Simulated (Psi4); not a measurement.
# InCNClF (SMILES N#[C][In]([F])[Cl]) at B3LYP/def2-SVP (core potential)

Aim: the vertical singlet–triplet gap of InCNClF at B3LYP/def2-SVP (core potential), from 2 runs. 

The calculation is run with Psi4 1.11.

## (1) The system as given

The species is InCNClF (5 atoms), meant as a singlet with charge 0. SMILES: `N#[C][In]([F])[Cl]`. The shape is that of a PBE0-D4/def2-TZVP optimisation.

Bond lengths: N1–C2 1.152 Å, C2–In3 2.082 Å, In3–F4 1.924 Å, In3–Cl5 2.280 Å. Angles: N1–C2–In3 178.9°, C2–In3–F4 118.2°, C2–In3–Cl5 125.8°, F4–In3–Cl5 115.9°.

## (2) A single-point energy at B3LYP/def2-SVP (core potential)

input.inp

```
memory 2200 mb

molecule {
  0 1
  N     -2.63163260     2.74274850     3.11578043
  C     -1.47757686     1.48230117     1.76670495
  In     0.62436551    -0.73623730    -0.71129291
  F      0.82089703    -4.31027632    -0.07502213
  Cl     2.75843322     0.68219113    -4.17459398
  units au
  symmetry c1
  no_reorient
  no_com
}

set globals {
  basis                def2-SVP
  puream               true
  e_convergence        1e-09
  d_convergence        1e-08
  scf_type             pk
  dft_radial_points    99
  dft_spherical_points 590
}

E, wfn = energy("b3lyp", return_wfn=True)
oeprop(wfn, "DIPOLE", "MULLIKEN_CHARGES", "QUADRUPOLE", title="B3LYP")
```

Launch:

```console
$ psi4 -i input.inp -o input.out -n 1
```

input.out:

```text
Psi4 1.11 release

   => Loading Basis Set <=

    Name: DEF2-SVP
    Role: ORBITAL
    Keyword: BASIS

    !!!  WARNING: ECP capability is in beta. Please check occupations closely.  !!!

         ---------------------------------------------------------
                                   SCF
                              RKS Reference
                        1 Threads,   2098 MiB Core
         ---------------------------------------------------------

  ==> Geometry <==

    Molecular point group: c1
    Full point group: C1

    Geometry (in Bohr), charge = 0, multiplicity = 1:

       Center              X                  Y                   Z               Mass
    ------------   -----------------  -----------------  -----------------  -----------------
         N           -2.631632600000     2.742748500000     3.115780430000    14.003074004430
         C           -1.477576860000     1.482301170000     1.766704950000    12.000000000000
         IN           0.624365510000    -0.736237300000    -0.711292910000   114.903878776000
         F            0.820897030000    -4.310276320000    -0.075022130000    18.998403162730
         CL           2.758433220000     0.682191130000    -4.174593980000    34.968852682000

  Running in c1 symmetry.

  Rotational constants: A =      0.11551  B =      0.04526  C =      0.03252 [cm^-1]
  Rotational constants: A =   3463.02331  B =   1356.96944  C =    974.94385 [MHz]
  Nuclear repulsion =  275.341192991459366

  Charge       = 0
  Multiplicity = 1
  Electrons    = 60
  Nalpha       = 30
  Nbeta        = 30

  ==> Algorithm <==

  SCF Algorithm Type is PK.
  DIIS enabled.
  MOM disabled.
  Fractional occupation disabled.
  Guess Type is SAD.
  Energy threshold   = 1.00e-09
  Density threshold  = 1.00e-08
  Integral threshold = 1.00e-12

  ==> Primary Basis <==

  Basis Set: DEF2-SVP
    Blend: DEF2-SVP
    Number of shells: 36
    Number of basis functions: 86
    Number of Cartesian functions: 92
    Spherical Harmonics?: true
    Max angular momentum: 2

  Core potential: DEF2-SVP
    Number of shells: 4
    Number of ECP primitives: 18
    Number of ECP core electrons: 28
    Max angular momentum: 3

  ==> DFT Potential <==

   => LibXC <=

    Version 7.1.2

   => Composite Functional: B3LYP <=

    B3LYP Hyb-GGA Exchange-Correlation Functional

    Deriv               =              1
    GGA                 =           TRUE
    Meta                =          FALSE

    Exchange Hybrid     =           TRUE
    MP2 Hybrid          =          FALSE

   => Exchange Functionals <=

    0.0800   Slater exchange
    0.7200         Becke 88

   => Exact (HF) Exchange <=

    0.2000               HF

   => Correlation Functionals <=

    0.1900   Vosko, Wilk & Nusair (VWN5_RPA)
    0.8100   Lee, Yang & Parr

   => LibXC Density Thresholds  <==

    XC_HYB_GGA_XC_B3LYP:  1.00E-15

   => Molecular Quadrature <=

    Radial Scheme          =       TREUTLER
    Pruning Scheme         =           NONE
    Nuclear Scheme         =       TREUTLER

    Blocking Scheme        =         OCTREE
    BS radius alpha        =              1
    Pruning alpha          =              1
    Radial Points          =             99
    Spherical Points       =            590
    Total Points           =         279220
    Total Blocks           =           2127
    Max Points             =            256
    Max Functions          =             80
    Weights Tolerance      =       1.00E-15

  ==> Integral Setup <==

  Using in-core PK algorithm.
   Calculation information:
      Number of atoms:                   5
      Number of AO shells:              36
      Number of primitives:             77
      Number of atomic orbitals:        92
      Number of basis functions:        86

      Integral cutoff                 1.00e-12
      Number of threads:                 1

  Performing in-core PK
  Using 13998822 doubles for integral storage.
  We computed 171238 shell quartets total.
  Whereas there are 222111 unique shell quartets.

  ==> DiskJK: Disk-Based J/K Matrices <==

    J tasked:                  Yes
    K tasked:                  Yes
    wK tasked:                  No
    Memory [MiB]:             1104
    Schwarz Cutoff:          1E-12

  Cached 100.0% of DFT collocation blocks in 0.458 [GiB].

  Minimum eigenvalue in the overlap matrix is 2.8750467751E-03.
  Reciprocal condition number of the overlap matrix is 7.3218003040E-04.
    Using symmetric orthogonalization.

  ==> Pre-Iterations <==

  SCF Guess: Superposition of Atomic Densities via on-the-fly atomic UHF (no occupation information).

   -------------------------
    Irrep   Nso     Nmo
   -------------------------
     A         86      86
   -------------------------
    Total      86      86
   -------------------------

  ==> Iterations <==

                        Total Energy        Delta E     RMS |[F,P]|

   @RKS iter SAD:  -841.36319866460985   -8.41363e+02   0.00000e+00
   @RKS iter   1:  -842.63642753198678   -1.27323e+00   8.05208e-03 ADIIS/DIIS
   @RKS iter   2:  -842.10419039655289    5.32237e-01   1.61119e-02 ADIIS/DIIS
   @RKS iter   3:  -842.82812666128973   -7.23936e-01   2.90450e-03 ADIIS/DIIS
   @RKS iter   4:  -842.85685925905352   -2.87326e-02   9.67125e-04 ADIIS/DIIS
   @RKS iter   5:  -842.85849884947220   -1.63959e-03   6.79832e-04 ADIIS/DIIS
   @RKS iter   6:  -842.85986171636284   -1.36287e-03   1.62291e-04 ADIIS/DIIS
   @RKS iter   7:  -842.85995413231808   -9.24160e-05   2.96435e-05 DIIS
   @RKS iter   8:  -842.85995690102834   -2.76871e-06   5.96149e-06 DIIS
   @RKS iter   9:  -842.85995705377945   -1.52751e-07   1.38138e-06 DIIS
   @RKS iter  10:  -842.85995706154085   -7.76140e-09   3.86357e-07 DIIS
   @RKS iter  11:  -842.85995706209803   -5.57179e-10   5.38327e-08 DIIS
   @RKS iter  12:  -842.85995706210804   -1.00044e-11   9.56638e-09 DIIS
  Energy and wave function converged.

  ==> Post-Iterations <==

   Electrons on quadrature grid:
      Ntotal   =   60.0000009523 ; deviation = 9.523e-07

    Orbital Energies [Eh]
    ---------------------

    Doubly Occupied:

       1A   -101.525145     2A    -24.656821     3A    -14.360012
       4A    -10.239711     5A     -9.479135     6A     -7.245984
       7A     -7.239580     8A     -7.238784     9A     -4.754078
      10A     -3.163232    11A     -3.155372    12A     -3.153268
      13A     -1.115039    14A     -0.921872    15A     -0.877431
      16A     -0.851871    17A     -0.847876    18A     -0.845923
      19A     -0.837959    20A     -0.801136    21A     -0.532641
      22A     -0.441796    23A     -0.407336    24A     -0.394895
      25A     -0.389662    26A     -0.375431    27A     -0.372095
      28A     -0.369523    29A     -0.351067    30A     -0.344653

    Virtual:

      31A     -0.103953    32A     -0.100637    33A     -0.037077
      34A      0.032411    35A      0.056500    36A      0.073192
      37A      0.086733    38A      0.137610    39A      0.173902
      40A      0.205557    41A      0.307842    42A      0.349605
      43A      0.354347    44A      0.398053    45A      0.469924
      46A      0.499374    47A      0.535817    48A      0.538328
      49A      0.622260    50A      0.649988    51A      0.697098
      52A      0.761670    53A      0.764365    54A      0.784105
      55A      0.806131    56A      0.821099    57A      0.850180
      58A      0.872696    59A      0.934061    60A      0.962724
      61A      0.994549    62A      1.156395    63A      1.220224
      64A      1.239760    65A      1.253134    66A      1.307679
      67A      1.591381    68A      1.600219    69A      1.644035
      70A      1.665414    71A      1.730177    72A      2.240898
      73A      2.242126    74A      2.488663    75A      2.832157
      76A      2.837371    77A      3.098930    78A      3.101062
      79A      3.105242    80A      3.127536    81A      3.170203
      82A      3.280227    83A     15.818620    84A     16.690966
      85A     17.375642    86A     60.811217

    Final Occupation by Irrep:
              A
    DOCC [    30 ]
    NA   [    30 ]
    NB   [    30 ]

  @RKS Final Energy:  -842.85995706210804

   => Energetics <=

    Nuclear Repulsion Energy =            275.3411929914593657
    One-Electron Energy =               -1782.8085305313270510
    Two-Electron Energy =                 719.4347229987964738
    DFT Exchange-Correlation Energy =     -54.8273425210368330
    Empirical Dispersion Energy =           0.0000000000000000
    VV10 Nonlocal Energy =                  0.0000000000000000
    Total Energy =                       -842.8599570621080375

Computation Completed

Properties will be evaluated at   0.000000,   0.000000,   0.000000 [a0]

Properties computed using the SCF density matrix

 Multipole Moments:

 ------------------------------------------------------------------------------------
     Multipole            Electronic (a.u.)      Nuclear  (a.u.)        Total (a.u.)
 ------------------------------------------------------------------------------------

 L = 1.  Multiply by 2.5417464519 to convert [e a0] to [Debye]
 Dipole X            :        -39.7755728           40.1062244            0.3306515
 Dipole Y            :         14.5988222          -14.5631744            0.0356478
 Dipole Z            :         53.6812003          -54.1697552           -0.4885550
 Magnitude           :                                                    0.5910052

 ------------------------------------------------------------------------------------

	total time  =         10 seconds =       0.17 minutes

Properties will be evaluated at   0.000000,   0.000000,   0.000000 [a0]

Properties computed using the B3LYP density matrix

 Multipole Moments:

 ------------------------------------------------------------------------------------
     Multipole            Electronic (a.u.)      Nuclear  (a.u.)        Total (a.u.)
 ------------------------------------------------------------------------------------

 L = 1.  Multiply by 2.5417464519 to convert [e a0] to [Debye]
 Dipole X            :        -39.7755728           40.1062244            0.3306515
 Dipole Y            :         14.5988222          -14.5631744            0.0356478
 Dipole Z            :         53.6812003          -54.1697552           -0.4885550
 Magnitude           :                                                    0.5910052

 L = 2.  Multiply by 1.3450342976 to convert [e a0^2] to [Debye ang]
 Quadrupole XX       :       -243.2565649          205.1813718          -38.0751930
 Quadrupole XY       :         76.1190816          -73.1743325            2.9447491
 Quadrupole XZ       :        283.3638441         -278.7010487            4.6627954
 Quadrupole YY       :       -296.9305074          252.3428166          -44.5876907
 Quadrupole YZ       :        -42.6572813           41.0271237           -1.6301577
 Quadrupole ZZ       :       -434.3104997          393.6224299          -40.6880698
 Traceless XX        :         81.5759591          -78.5341676            3.0417915
 Traceless YY        :         27.9020166          -31.3727228           -3.4707062
 Traceless ZZ        :       -109.4779758          109.9068905            0.4289147

 ------------------------------------------------------------------------------------
  Mulliken Charges: (a.u.)
   Center  Symbol    Alpha    Beta     Spin     Total
       1     N     3.45531  3.45531  0.00000  0.08938
       2     C     3.12165  3.12165  0.00000 -0.24330
       3    IN    10.12478 10.12478  0.00000  0.75044
       4     F     4.70290  4.70290  0.00000 -0.40580
       5    CL     8.59536  8.59536  0.00000 -0.19073

   Total alpha = 30.00000, Total beta = 30.00000, Total charge =  0.00000

    Psi4 run time: 0:00:10.22
```

It took 12 s on 1 thread of AMD EPYC 7R43 (Zen 3), shared host; peak memory 0.79 GiB.

[end of part 1 of 2]
